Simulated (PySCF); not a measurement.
# NiH₄O₂ (+2): ligand-field states

Aim: compute the ligand-field states of NiH₄O₂ (+2).

Programs: PySCF 2.14.0, with routines of our own; each step states its level. All values are computed. Atoms count from 0.

## 1. The starting structure

7 atoms, charge 2, states of the metal's open shell are computed; geometry from: model geometry, bond lengths from ionic radii.

## 2. Ligand-field states: state-averaged CASSCF

Job settings and geometry (Å):

```
{"job": {"kind": "lf", "basis": {"metal": "x2c-TZVPall", "ligand": "x2c-SVPall"}, "nevpt": true}, "charge": 2, "metal": "Ni", "open_shell": "d8"}
Ni     0.000000     0.000000     0.000000
O      0.000000     0.000000     1.810000
H      0.775000     0.000000     2.385000
H     -0.775000     0.000000     2.385000
O      0.000000     0.000000    -1.810000
H      0.775000     0.000000    -2.385000
H     -0.775000     0.000000    -2.385000
```

With the program's defaults for keys left out, this is: state-averaged CASSCF of the metal d shell, SC-NEVPT2 on the averaged canonical orbitals, state-interaction spin-orbit coupling.

Started as:

```sh
$ OMP_NUM_THREADS=1 python lf_run.py task.json out
```

The driver reads the jobs from task.json and runs them one after another.

Log:

```text
basis functions 96, electrons 46, active (8e, 5o)
stage 1: DIIS on the effective Fock matrix, level shift 0.30
cycle   1  E = -1669.7760890027  dE = -1.670e+03  max|g| = 8.064e-01
cycle   2  E = -1670.2509120682  dE = -4.748e-01  max|g| = 7.503e-01
cycle   3  E = -1670.0012867338  dE =  2.496e-01  max|g| = 7.996e-01
cycle   4  E = -1670.4253082813  dE = -4.240e-01  max|g| = 1.477e-01
cycle   5  E = -1670.4400670482  dE = -1.476e-02  max|g| = 9.749e-02
cycle   6  E = -1670.4487632833  dE = -8.696e-03  max|g| = 6.951e-02
cycle   7  E = -1670.4562275581  dE = -7.464e-03  max|g| = 3.487e-02
cycle   8  E = -1670.4578380594  dE = -1.611e-03  max|g| = 2.559e-02
cycle   9  E = -1670.4579627975  dE = -1.247e-04  max|g| = 2.652e-02
cycle  10  E = -1670.4579469560  dE =  1.584e-05  max|g| = 2.643e-02
cycle  11  E = -1670.4580669572  dE = -1.200e-04  max|g| = 2.446e-02
cycle  12  E = -1670.4578447288  dE =  2.222e-04  max|g| = 2.800e-02
cycle  13  E = -1670.4573669696  dE =  4.778e-04  max|g| = 3.416e-02
cycle  14  E = -1670.4532175765  dE =  4.149e-03  max|g| = 6.635e-02
cycle  15  E = -1670.4386258981  dE =  1.459e-02  max|g| = 1.213e-01
stage 2: quasi-Newton rotations from the point of smallest gradient
cycle  17  E = -1670.4588635881  dE = -7.966e-04  max|g| = 7.043e-03
cycle  18  E = -1670.4588747063  dE = -1.112e-05  max|g| = 4.440e-03
cycle  19  E = -1670.4588802706  dE = -5.564e-06  max|g| = 4.961e-04
cycle  20  E = -1670.4588803902  dE = -1.196e-07  max|g| = 1.674e-04
cycle  21  E = -1670.4588804146  dE = -2.440e-08  max|g| = 5.041e-05
cycle  22  E = -1670.4588804164  dE = -1.801e-09  max|g| = 8.861e-06
converged average energy = -1670.4588804164

 mult deg   label        CASSCF/cm-1   NEVPT2/cm-1
   3   1   3B3g                0.0           0.0
   3   1   3B1g             -342.2         613.8
   3   1   3Ag              -323.5         635.2
   3   1   3B2g             1052.2        1909.1
   3   1   3B1g             2666.8        3564.1
   3   1   3B3g             4427.4        5983.9
   3   1   3B2g             4511.0        6167.4
   1   1   1Ag             13417.0       11089.6
   1   1   1Ag             15936.8       14437.9
   1   1   1B3g            16718.1       14597.1
   1   1   1B1g            16022.8       14688.2
   1   1   1B2g            17953.2       16904.4
   3   1   3B3g            18868.7       17178.9
   3   1   3B2g            20489.8       19089.3
   1   1   1Ag             23045.6       21197.6
   1   1   1B3g            23042.8       21716.3
   1   1   1B2g            24507.3       23322.2
   1   1   1B1g            25578.3       24225.0
   3   1   3B1g            25743.8       25051.9
   1   1   1Ag             27190.2       26782.4
   1   1   1B3g            29817.2       29518.4
   1   1   1B2g            29864.9       29590.8
   1   1   1B1g            32325.1       32593.4
   1   1   1Ag             32325.5       32593.9
   1   1   1Ag             63868.0       56971.9

spin-orbit levels / cm-1
      0.00  x1  3B3g 0.73 3B1g 0.21 3B2g 0.04
      4.54  x1  3B3g 0.80 3Ag 0.16 3B1g 0.03
      6.82  x1  3B3g 0.68 3Ag 0.27 3B2g 0.05
    358.17  x1  3B1g 0.54 3Ag 0.45
    383.43  x1  3B1g 0.58 3Ag 0.37 3B3g 0.03
    981.23  x1  3B1g 0.61 3B3g 0.22 3B2g 0.12
   1165.35  x1  3Ag 0.39 3B2g 0.33 3B1g 0.25
   1304.51  x1  3Ag 0.66 3B3g 0.31
   1939.13  x1  3Ag 0.46 3B1g 0.40 3B3g 0.12
   2271.83  x1  3B2g 0.71 3B1g 0.17 3B1g 0.11
   2491.82  x1  3B2g 0.93 3Ag 0.06
   2573.00  x1  3B2g 0.52 3B1g 0.20 3Ag 0.15
   4154.49  x1  3B1g 0.95 3B3g 0.05
   4276.44  x1  3B1g 0.84 3B2g 0.14
   4405.76  x1  3B1g 0.83 3B2g 0.12 3B3g 0.04
   5560.95  x1  3B3g 0.54 3B2g 0.45
   5562.94  x1  3B3g 0.55 3B2g 0.45
   6489.15  x1  3B3g 0.99
   6677.83  x1  3B2g 0.99
   7425.37  x1  3B2g 0.54 3B3g 0.44
   7442.28  x1  3B2g 0.53 3B3g 0.45
  11618.38  x1  1Ag 0.98
  14806.06  x1  1Ag 0.92 3B3g 0.04
  15010.15  x1  1B1g 0.90 3B3g 0.06
  15021.87  x1  1B3g 0.98
  16772.65  x1  1B2g 0.57 3B3g 0.42
  17715.66  x1  3B3g 0.94 1Ag 0.05
  17783.14  x1  3B3g 0.92 1B1g 0.07
  18203.90  x1  3B3g 0.57 1B2g 0.42
  19491.99  x1  3B2g 0.94 1B3g 0.04
```

Wall time 3 s (1 thread of Arm Neoverse V2, shared host); peak memory 0.25 GiB.

Key values:

| quantity | value |
| --- | --- |
| spin-orbit constant ζ | 647 cm⁻¹ |

Powder susceptibility:

| T (K) | χT (cm³ K/mol) | μ(eff) |
| --- | --- | --- |
| 2 | 0.865 | 2.63 |
| 5 | 1.575 | 3.55 |
| 10 | 1.851 | 3.85 |
| 20 | 1.971 | 3.97 |
| 30 | 2.021 | 4.02 |
| 50 | 2.089 | 4.09 |
| 75 | 2.161 | 4.16 |
| 100 | 2.228 | 4.22 |
| 150 | 2.348 | 4.33 |
| 200 | 2.446 | 4.42 |
| 250 | 2.524 | 4.49 |
| 300 | 2.586 | 4.55 |

## 3. Ligand-field states: state-averaged CASSCF (bond angle at 170°)

Job settings and geometry (Å):

```
{"job": {"kind": "lf", "basis": {"metal": "x2c-TZVPall", "ligand": "x2c-SVPall"}, "nevpt": true, "reuse": true}, "charge": 2, "metal": "Ni", "open_shell": "d8"}
Ni     0.000000     0.000000     0.000000
O      0.157752     0.000000     1.803112
H      0.207866     0.775000     2.375924
H      0.207866    -0.775000     2.375924
O      0.157752     0.000000    -1.803112
H      0.207866     0.775000    -2.375924
H      0.207866    -0.775000    -2.375924
```

With the program's defaults for keys left out, this is: state-averaged CASSCF of the metal d shell, SC-NEVPT2 on the averaged canonical orbitals, state-interaction spin-orbit coupling.

Log:

```text
basis functions 96, electrons 46, active (8e, 5o)
start from the orbitals of the previous structure
stage 1: DIIS on the effective Fock matrix, level shift 0.30
cycle   1  E = -1658.0532546170  dE = -1.658e+03  max|g| = 4.434e+00
cycle   2  E = -1669.2355999680  dE = -1.118e+01  max|g| = 1.132e+00
cycle   3  E = -1670.0536572052  dE = -8.181e-01  max|g| = 2.771e-01
cycle   4  E = -1670.3280221673  dE = -2.744e-01  max|g| = 3.448e-01
cycle   5  E = -1670.4177775569  dE = -8.976e-02  max|g| = 1.712e-01
cycle   6  E = -1670.4162245248  dE =  1.553e-03  max|g| = 1.036e-01
cycle   7  E = -1670.4136663932  dE =  2.558e-03  max|g| = 1.475e-01
cycle   8  E = -1670.3975904946  dE =  1.608e-02  max|g| = 1.510e-01
cycle   9  E = -1670.4025124752  dE = -4.922e-03  max|g| = 1.506e-01
cycle  10  E = -1670.4189358204  dE = -1.642e-02  max|g| = 1.289e-01
cycle  11  E = -1670.4345767449  dE = -1.564e-02  max|g| = 7.324e-02
cycle  12  E = -1670.4491206816  dE = -1.454e-02  max|g| = 4.913e-02
cycle  13  E = -1670.4535296769  dE = -4.409e-03  max|g| = 5.300e-02
cycle  14  E = -1670.4487520276  dE =  4.778e-03  max|g| = 7.990e-02
cycle  15  E = -1670.4044468541  dE =  4.431e-02  max|g| = 1.504e-01
stage 2: quasi-Newton rotations from the point of smallest gradient
cycle  17  E = -1670.4582666963  dE = -9.146e-03  max|g| = 1.120e-02
cycle  18  E = -1670.4584121866  dE = -1.455e-04  max|g| = 1.109e-02
cycle  19  E = -1670.4584519964  dE = -3.981e-05  max|g| = 3.918e-03
cycle  20  E = -1670.4584574106  dE = -5.414e-06  max|g| = 5.244e-04
cycle  21  E = -1670.4584577058  dE = -2.952e-07  max|g| = 3.211e-04
cycle  22  E = -1670.4584577540  dE = -4.824e-08  max|g| = 3.346e-05
cycle  23  E = -1670.4584577565  dE = -2.431e-09  max|g| = 8.701e-06
converged average energy = -1670.4584577565

 mult deg   label        CASSCF/cm-1   NEVPT2/cm-1
   3   1   3B1                 0.0           0.0
   3   1   3A1              -200.2         762.3
   3   1   3B2              -205.0         763.6
   3   1   3A2              1115.2        1976.9
   3   1   3B2              2633.0        3523.8
   3   1   3B1              4430.3        5972.6
   3   1   3A2              4528.4        6184.3
   1   1   1A1             13616.6       11323.7
   1   1   1A1             15993.7       14474.4
   1   1   1B1             16735.0       14610.8
   1   1   1B2             16112.8       14785.1
   1   1   1A2             18033.6       16994.1
   3   1   3B1             18887.9       17199.8
   3   1   3A2             20568.6       19174.7
   1   1   1A1             22972.4       21109.9
   1   1   1B1             23013.0       21658.1
   1   1   1A2             24556.7       23362.0
   1   1   1B2             25585.0       24232.5
   3   1   3B2             25778.2       25090.4
   1   1   1A1             27282.6       26889.7
   1   1   1B1             29842.1       29555.5
   1   1   1A2             29888.7       29623.2
   1   1   1B2             32372.8       32641.9
   1   1   1A1             32373.1       32642.1
   1   1   1A1             63902.0       57007.7

spin-orbit levels / cm-1
      0.00  x1  3B1 0.82 3A1 0.13 3B2 0.03
     10.75  x1  3B1 0.78 3B2 0.17 3A2 0.03
     18.07  x1  3B1 0.71 3A1 0.24 3A2 0.04
    472.62  x1  3B2 0.53 3A1 0.45
    498.61  x1  3B2 0.57 3A1 0.40
   1054.54  x1  3B2 0.64 3B1 0.17 3A2 0.14
   1251.53  x1  3A1 0.38 3A2 0.35 3B2 0.24
   1374.48  x1  3A1 0.69 3B1 0.27
   2034.81  x1  3A1 0.46 3B2 0.42 3B1 0.10
   2323.28  x1  3A2 0.68 3B2 0.19 3B2 0.11
   2536.25  x1  3A2 0.93 3A1 0.06
   2633.90  x1  3A2 0.48 3B2 0.22 3A1 0.16
   4093.99  x1  3B2 0.94 3B1 0.05
   4227.29  x1  3B2 0.83 3A2 0.16
   4357.58  x1  3B2 0.82 3A2 0.13 3B1 0.04
   5545.38  x1  3B1 0.55 3A2 0.44
   5547.92  x1  3B1 0.55 3A2 0.44
   6457.72  x1  3B1 0.99
   6675.22  x1  3A2 0.99
   7405.01  x1  3A2 0.55 3B1 0.43
   7423.15  x1  3A2 0.54 3B1 0.44
  11827.24  x1  1A1 0.98
  14821.58  x1  1A1 0.92 3B1 0.04
  15015.04  x1  1B1 0.98
  15077.45  x1  1B2 0.90 3B1 0.07
  16804.93  x1  1A2 0.54 3B1 0.45
  17716.04  x1  3B1 0.94 1A1 0.05
  17789.49  x1  3B1 0.92 1B2 0.07
  18239.14  x1  3B1 0.55 1A2 0.45
  19550.48  x1  3A2 0.94 1B1 0.04
```

It took 1.9 s on 1 thread of Arm Neoverse V2, shared host; peak memory 0.25 GiB.

Key values:

| quantity | value |
| --- | --- |
| spin-orbit constant ζ | 647 cm⁻¹ |

Powder susceptibility:

| T (K) | χT (cm³ K/mol) | μ(eff) |
| --- | --- | --- |
| 2 | 0.460 | 1.92 |
| 20 | 1.946 | 3.94 |
| 100 | 2.177 | 4.17 |
| 300 | 2.497 | 4.47 |

## 4. Ligand-field states: state-averaged CASSCF (bond angle at 160°)

Job settings and geometry (Å):

```
{"job": {"kind": "lf", "basis": {"metal": "x2c-TZVPall", "ligand": "x2c-SVPall"}, "nevpt": true, "reuse": true}, "charge": 2, "metal": "Ni", "open_shell": "d8"}
Ni     0.000000     0.000000     0.000000
O      0.314303     0.000000     1.782502
H      0.414151     0.775000     2.348766
H      0.414151    -0.775000     2.348766
O      0.314303     0.000000    -1.782502
H      0.414151     0.775000    -2.348766
H      0.414151    -0.775000    -2.348766
```

Method: state-averaged CASSCF of the metal d shell, SC-NEVPT2 on the averaged canonical orbitals, state-interaction spin-orbit coupling.

Log:

```text
basis functions 96, electrons 46, active (8e, 5o)
start from the orbitals of the previous structure
stage 1: DIIS on the effective Fock matrix, level shift 0.30
cycle   1  E = -1669.8388717256  dE = -1.670e+03  max|g| = 1.535e+00
cycle   2  E = -1670.4110606193  dE = -5.722e-01  max|g| = 3.363e-01
cycle   3  E = -1670.4461863227  dE = -3.513e-02  max|g| = 1.012e-01
cycle   4  E = -1670.4285725373  dE =  1.761e-02  max|g| = 9.953e-02
cycle   5  E = -1670.4315340769  dE = -2.962e-03  max|g| = 1.007e-01
cycle   6  E = -1670.4409016852  dE = -9.368e-03  max|g| = 8.109e-02
cycle   7  E = -1670.4452073166  dE = -4.306e-03  max|g| = 7.132e-02
cycle   8  E = -1670.4508108958  dE = -5.604e-03  max|g| = 5.381e-02
cycle   9  E = -1670.4419387661  dE =  8.872e-03  max|g| = 8.161e-02
cycle  10  E = -1670.4044871936  dE =  3.745e-02  max|g| = 1.402e-01
cycle  11  E = -1670.2517696732  dE =  1.527e-01  max|g| = 2.416e-01
cycle  12  E = -1670.0756001769  dE =  1.762e-01  max|g| = 4.212e-01
cycle  13  E = -1669.9760562300  dE =  9.954e-02  max|g| = 5.447e-01
cycle  14  E = -1669.9627586054  dE =  1.330e-02  max|g| = 5.586e-01
cycle  15  E = -1669.9604138562  dE =  2.345e-03  max|g| = 5.610e-01
stage 2: quasi-Newton rotations from the point of smallest gradient
cycle  17  E = -1670.4571135286  dE = -6.303e-03  max|g| = 1.537e-02
cycle  18  E = -1670.4571955038  dE = -8.198e-05  max|g| = 4.676e-03
cycle  19  E = -1670.4572019406  dE = -6.437e-06  max|g| = 3.496e-03
cycle  20  E = -1670.4572065048  dE = -4.564e-06  max|g| = 2.863e-04
cycle  21  E = -1670.4572065940  dE = -8.924e-08  max|g| = 1.062e-04
cycle  22  E = -1670.4572066072  dE = -1.320e-08  max|g| = 4.066e-05
cycle  23  E = -1670.4572066082  dE = -1.007e-09  max|g| = 7.577e-06
converged average energy = -1670.4572066082

 mult deg   label        CASSCF/cm-1   NEVPT2/cm-1
   3   1   3B1                 0.0           0.0
   3   1   3A1               159.9        1131.9
   3   1   3B2               197.0        1200.1
   3   1   3A2              1284.9        2156.0
   3   1   3B2              2538.1        3407.7
   3   1   3B1              4442.1        5936.9
   3   1   3A2              4591.7        6244.9
   1   1   1A1             14196.5       12003.6
   1   1   1A1             16137.6       14543.5
   1   1   1B1             16787.7       14654.7
   1   1   1B2             16366.5       15054.8
   1   1   1A2             18250.5       17230.7
   3   1   3B1             18948.6       17265.0
   3   1   3A2             20806.1       19431.9
   1   1   1A1             22784.2       20887.8
   1   1   1B1             22921.8       21478.8
   1   1   1A2             24716.4       23496.9
   1   1   1B2             25619.7       24269.8
   3   1   3B2             25877.2       25199.5
   1   1   1A1             27557.6       27204.8
   1   1   1B1             29924.7       29673.7
   1   1   1A2             29966.4       29725.0
   1   2   1G              32509.1       32778.1
   1   1   1A1             64007.2       57116.8

spin-orbit levels / cm-1
      0.00  x1  3B1 0.86 3A1 0.09 3B2 0.04
     36.37  x1  3B1 0.86 3B2 0.09
     52.74  x1  3B1 0.80 3A1 0.16 3A2 0.04
    828.61  x1  3B2 0.52 3A1 0.46
    860.33  x1  3B2 0.53 3A1 0.44
   1307.25  x1  3B2 0.64 3A2 0.22 3B1 0.09
   1507.66  x1  3A2 0.41 3A1 0.34 3B2 0.19
   1624.56  x1  3A1 0.76 3B1 0.19 3A2 0.04
   2348.23  x1  3A1 0.46 3B2 0.45 3B1 0.07
   2492.89  x1  3A2 0.58 3B2 0.26 3B2 0.14
   2672.97  x1  3A2 0.92 3A1 0.07
   2835.49  x1  3A2 0.36 3B2 0.27 3A1 0.19
   3945.89  x1  3B2 0.94 3B1 0.05
   4115.94  x1  3B2 0.77 3A2 0.21
   4246.33  x1  3B2 0.78 3A2 0.17 3B1 0.04
   5530.43  x1  3B1 0.58 3A2 0.42
   5535.38  x1  3B1 0.57 3A2 0.41
   6389.59  x1  3B1 0.99
   6705.28  x1  3A2 0.98
   7376.17  x1  3A2 0.57 3B1 0.40
   7397.98  x1  3A2 0.57 3B1 0.41
  12459.49  x1  1A1 0.98
  14858.73  x1  1A1 0.93 3B1 0.04
  15024.27  x1  1B1 0.98
  15286.42  x1  1B2 0.89 3B1 0.08
  16906.78  x1  3B1 0.50 1A2 0.49
  17744.37  x1  3B1 0.94 1A1 0.04
  17837.80  x1  3B1 0.91 1B2 0.09
  18364.80  x1  1A2 0.50 3B1 0.49
  19751.97  x1  3A2 0.93 1B1 0.05
```

Run time: 1.9 s. Hardware: 1 thread of Arm Neoverse V2, shared host; peak memory 0.25 GiB.

In short:

| quantity | value |
| --- | --- |
| spin-orbit constant ζ | 647 cm⁻¹ |

Powder susceptibility:

| T (K) | χT (cm³ K/mol) | μ(eff) |
| --- | --- | --- |
| 2 | 0.145 | 1.08 |
| 20 | 1.312 | 3.24 |
| 100 | 2.050 | 4.05 |
| 300 | 2.288 | 4.28 |

## 5. Ligand-field states: state-averaged CASSCF (bond angle at 150°)

Job settings and geometry (Å):

```
{"job": {"kind": "lf", "basis": {"metal": "x2c-TZVPall", "ligand": "x2c-SVPall"}, "nevpt": true, "reuse": true}, "charge": 2, "metal": "Ni", "open_shell": "d8"}
Ni     0.000000     0.000000     0.000000
O      0.468462     0.000000     1.748326
H      0.617283     0.775000     2.303733
H      0.617283    -0.775000     2.303733
O      0.468462     0.000000    -1.748326
H      0.617283     0.775000    -2.303733
H      0.617283    -0.775000    -2.303733
```

Method: state-averaged CASSCF of the metal d shell, SC-NEVPT2 on the averaged canonical orbitals, state-interaction spin-orbit coupling.

Log:

```text
basis functions 96, electrons 46, active (8e, 5o)
start from the orbitals of the previous structure
stage 1: DIIS on the effective Fock matrix, level shift 0.30
cycle   1  E = -1669.9019192619  dE = -1.670e+03  max|g| = 1.397e+00
cycle   2  E = -1670.4123760627  dE = -5.105e-01  max|g| = 2.990e-01
cycle   3  E = -1670.4444819834  dE = -3.211e-02  max|g| = 9.109e-02
cycle   4  E = -1670.4280563112  dE =  1.643e-02  max|g| = 9.271e-02
cycle   5  E = -1670.4300356495  dE = -1.979e-03  max|g| = 9.055e-02
cycle   6  E = -1670.4391276623  dE = -9.092e-03  max|g| = 7.386e-02
cycle   7  E = -1670.4435204021  dE = -4.393e-03  max|g| = 7.670e-02
cycle   8  E = -1670.4487158803  dE = -5.195e-03  max|g| = 5.851e-02
cycle   9  E = -1670.4433110118  dE =  5.405e-03  max|g| = 7.462e-02
cycle  10  E = -1670.4221904259  dE =  2.112e-02  max|g| = 1.112e-01
cycle  11  E = -1670.3129668626  dE =  1.092e-01  max|g| = 2.137e-01
cycle  12  E = -1670.1346929921  dE =  1.783e-01  max|g| = 3.370e-01
cycle  13  E = -1670.0182504427  dE =  1.164e-01  max|g| = 4.185e-01
cycle  14  E = -1669.9664766557  dE =  5.177e-02  max|g| = 5.199e-01
cycle  15  E = -1669.9618437897  dE =  4.633e-03  max|g| = 4.776e-01
stage 2: quasi-Newton rotations from the point of smallest gradient
cycle  17  E = -1670.4550941664  dE = -6.378e-03  max|g| = 1.639e-02
cycle  18  E = -1670.4551739302  dE = -7.976e-05  max|g| = 5.725e-03
cycle  19  E = -1670.4551831452  dE = -9.215e-06  max|g| = 4.120e-03
cycle  20  E = -1670.4551875460  dE = -4.401e-06  max|g| = 2.939e-04
cycle  21  E = -1670.4551876283  dE = -8.234e-08  max|g| = 1.087e-04
cycle  22  E = -1670.4551876407  dE = -1.231e-08  max|g| = 2.875e-05
cycle  23  E = -1670.4551876412  dE = -5.584e-10  max|g| = 9.967e-06
converged average energy = -1670.4551876412

 mult deg   label        CASSCF/cm-1   NEVPT2/cm-1
   3   1   3B1                 0.0           0.0
   3   1   3A1               727.9        1708.7
   3   1   3B2               834.3        1883.9
   3   1   3A2              1506.8        2378.2
   3   1   3B2              2400.5        3233.3
   3   1   3B1              4471.4        5873.1
   3   1   3A2              4731.2        6377.3
   1   1   1A1             15085.8       13056.6
   1   1   1A1             16304.8       14536.8
   1   1   1B1             16881.2       14735.5
   1   1   1B2             16738.2       15438.0
   3   1   3B1             19058.1       17380.8
   1   1   1A2             18536.7       17524.4
   3   1   3A2             21203.9       19860.6
   1   1   1A1             22575.2       20653.0
   1   1   1B1             22767.3       21170.8
   1   1   1A2             25017.7       23770.5
   1   1   1B2             25721.5       24377.2
   3   1   3B2             26029.4       25360.0
   1   1   1A1             28006.1       27706.5
   1   1   1B1             30082.4       29885.6
   1   1   1A2             30112.6       29904.9
   1   2   1G              32715.2       32977.4
   1   1   1A1             64190.4       57301.7

spin-orbit levels / cm-1
      0.00  x1  3B1 0.90 3A1 0.06 3B2 0.04
     47.28  x1  3B1 0.91 3B2 0.04 3B2 0.04
     82.53  x1  3B1 0.87 3A1 0.09 3A2 0.03
   1394.07  x1  3B2 0.51 3A1 0.43 3A2 0.05
   1446.38  x1  3A1 0.49 3B2 0.48
   1694.45  x1  3B2 0.51 3A2 0.38 3B2 0.08
   1855.07  x1  3A2 0.49 3A1 0.32 3B2 0.10
   2074.30  x1  3A1 0.78 3B1 0.12 3A2 0.08
   2789.80  x1  3B2 0.42 3A2 0.36 3B2 0.18
   2854.96  x1  3A2 0.88 3A1 0.11
   2872.25  x1  3B2 0.50 3A1 0.43 3B2 0.04
   3178.73  x1  3B2 0.34 3B2 0.29 3A1 0.22
   3752.32  x1  3B2 0.90 3B1 0.06
   3993.69  x1  3B2 0.60 3A2 0.31 3B2 0.06
   4106.11  x1  3B2 0.69 3A2 0.23 3B1 0.04
   5542.08  x1  3B1 0.63 3A2 0.36
   5554.58  x1  3B1 0.61 3A2 0.36
   6300.33  x1  3B1 0.98
   6813.86  x1  3A2 0.98
   7373.91  x1  3A2 0.62 3B1 0.35
   7401.97  x1  3A2 0.62 3B1 0.36
  13460.79  x1  1A1 0.98
  14834.51  x1  1A1 0.94 3B1 0.03
  15072.81  x1  1B1 0.98
  15598.30  x1  1B2 0.87 3B1 0.10
  17049.06  x1  3B1 0.56 1A2 0.43
  17815.98  x1  3B1 0.95 1A1 0.04
  17948.12  x1  3B1 0.89 1B2 0.11
  18559.76  x1  1A2 0.56 3B1 0.43
  20098.34  x1  3A2 0.88 1B1 0.10
```

Run time: 1.9 s. Hardware: 1 thread of Arm Neoverse V2, shared host; peak memory 0.25 GiB.

Key values:

| quantity | value |
| --- | --- |
| spin-orbit constant ζ | 647 cm⁻¹ |

Powder susceptibility:

| T (K) | χT (cm³ K/mol) | μ(eff) |
| --- | --- | --- |
| 2 | 0.101 | 0.90 |
| 20 | 0.971 | 2.79 |
| 100 | 1.907 | 3.91 |
| 300 | 2.105 | 4.10 |

(Part 1 of 2 ends here.)
